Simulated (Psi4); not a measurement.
**UTPSS/def2-SVP (sweep point 1) run of CN (SMILES [C]#N)**

What is the electronic atomisation energy of CN at UTPSS/def2-SVP (sweep point 1)? 

Program for the calculation: Psi4 1.11.

**1. Starting point**

The species is CN (2 atoms), typed as a doublet with charge 0. SMILES: `[C]#N`. The shape is that of a PBE0-D4/def2-TZVP optimisation.

Bond lengths: C1–N2 1.160 Å.

**2. A single-point energy at UTPSS/def2-SVP (sweep point 1)**

The input, input.dat:

```
memory 1600 MB

molecule molecule1 {
  0 2
  C      0.93654827    -0.30311207     0.48225811
  N     -0.93654827     0.30311207    -0.48225811
  units bohr
  symmetry c1
}

set {
  basis def2-SVP
  reference uks
  puream true
  scf_type pk
  dft_radial_points 99
  dft_spherical_points 590
  maxiter 150
}

result, w = energy('tpss', return_wfn=True)
print_variables()
```

The run is started by

```console
$ psi4 -n 1 input.dat output.dat
```

output.dat:

```text
Psi4 1.11 release

   => Loading Basis Set <=

    Name: DEF2-SVP
    Role: ORBITAL
    Keyword: BASIS

         ---------------------------------------------------------
                                   SCF
                              UKS Reference
                        1 Threads,   1525 MiB Core
         ---------------------------------------------------------

  ==> Geometry <==

    Molecular point group: c1
    Full point group: C_inf_v

    Geometry (in Bohr), charge = 0, multiplicity = 2:

[... 131 lines left out ...]
                        Total Energy        Delta E     RMS |[F,P]|
[... 8 lines left out ...]
   @UKS iter   7:   -92.66066747836327   -9.37979e-07   2.17999e-05 DIIS
[... 15 lines left out ...]
   @S   Expected:                5.000000000E-01
[... 52 lines left out ...]
    Empirical Dispersion Energy =           0.0000000000000000
[... 52 lines left out ...]
  "SCF TOTAL ENERGY"            =>     -92.660668046021
[... 5 lines left out ...]
  Array Variable Map:
  ----------------------------------------------------------------------------
  "CURRENT DIPOLE"              =>      -0.000000000000 ... 0.449552790295 1 by 3
  "SCF DIPOLE"                  =>      -0.000000000000 ... 0.449552790295 1 by 3
  "SCF TOTAL ENERGIES"          =>     -92.234310010521 ... -92.660668046021 1 by 11

    Psi4 run time: 0:00:06.22
```

It took 7.2 s on 1 thread of Intel Xeon Platinum 8488C (Sapphire Rapids), shared host; peak memory 0.42 GiB.

**3. The C atom, same level**

The input, input.in:

```
memory 1.6 GB

molecule {
  0 3
  C      0.00000000     0.00000000     0.00000000
  units bohr
  symmetry c1
}

set basis def2-SVP
set reference uks
set puream true
set scf_type pk
set dft_radial_points 99
set dft_spherical_points 590
set maxiter 150

energy_value, wavefunction = energy('tpss', return_wfn=True)
print_variables()
```

Run the same way, it converges to -37.82067 Eh (log not shown).

**4. The N atom at the same level**

The input, input.in:

```
memory 1.6 GB

molecule geom {
  0 4
  N      0.00000000     0.00000000     0.00000000
  units au
  symmetry c1
}

set globals {
  basis def2-SVP
  reference uks
  puream true
  scf_type pk
  dft_radial_points 99
  dft_spherical_points 590
  maxiter 150
}

E, wfn = energy('tpss', return_wfn=True)
```

Run the same way, it converges to -54.54807 Eh (log not shown).

**5. Summary of results**

At UTPSS/def2-SVP (sweep point 1):

| quantity | value |
| --- | --- |
| molecule: total energy | -92.66067 Eh |
| molecule: dipole moment | 1.14 D |
| molecule: HOMO energy (highest over α and β) | -9.38 eV |
| molecule: LUMO energy (lowest over α and β) | -7.26 eV |
| molecule: ⟨S²⟩ | 0.758 |
| C atom: total energy | -37.82067 Eh |
| C atom: dipole moment | 0.00 D |
| C atom: HOMO energy (highest over α and β) | -6.14 eV |
| C atom: LUMO energy (lowest over α and β) | -5.15 eV |
| C atom: ⟨S²⟩ | 2.003 |
| N atom: total energy | -54.54807 Eh |
| N atom: dipole moment | 0.00 D |
| N atom: HOMO energy (highest over α and β) | -8.17 eV |
| N atom: LUMO energy (lowest over α and β) | -3.13 eV |
| N atom: ⟨S²⟩ | 3.753 |
| electronic atomisation energy | 7.944 eV |

What this shows: Taking the molecule apart into free atoms costs 7.94 eV (183 kcal/mol), before zero-point energy and without spin-orbit coupling.
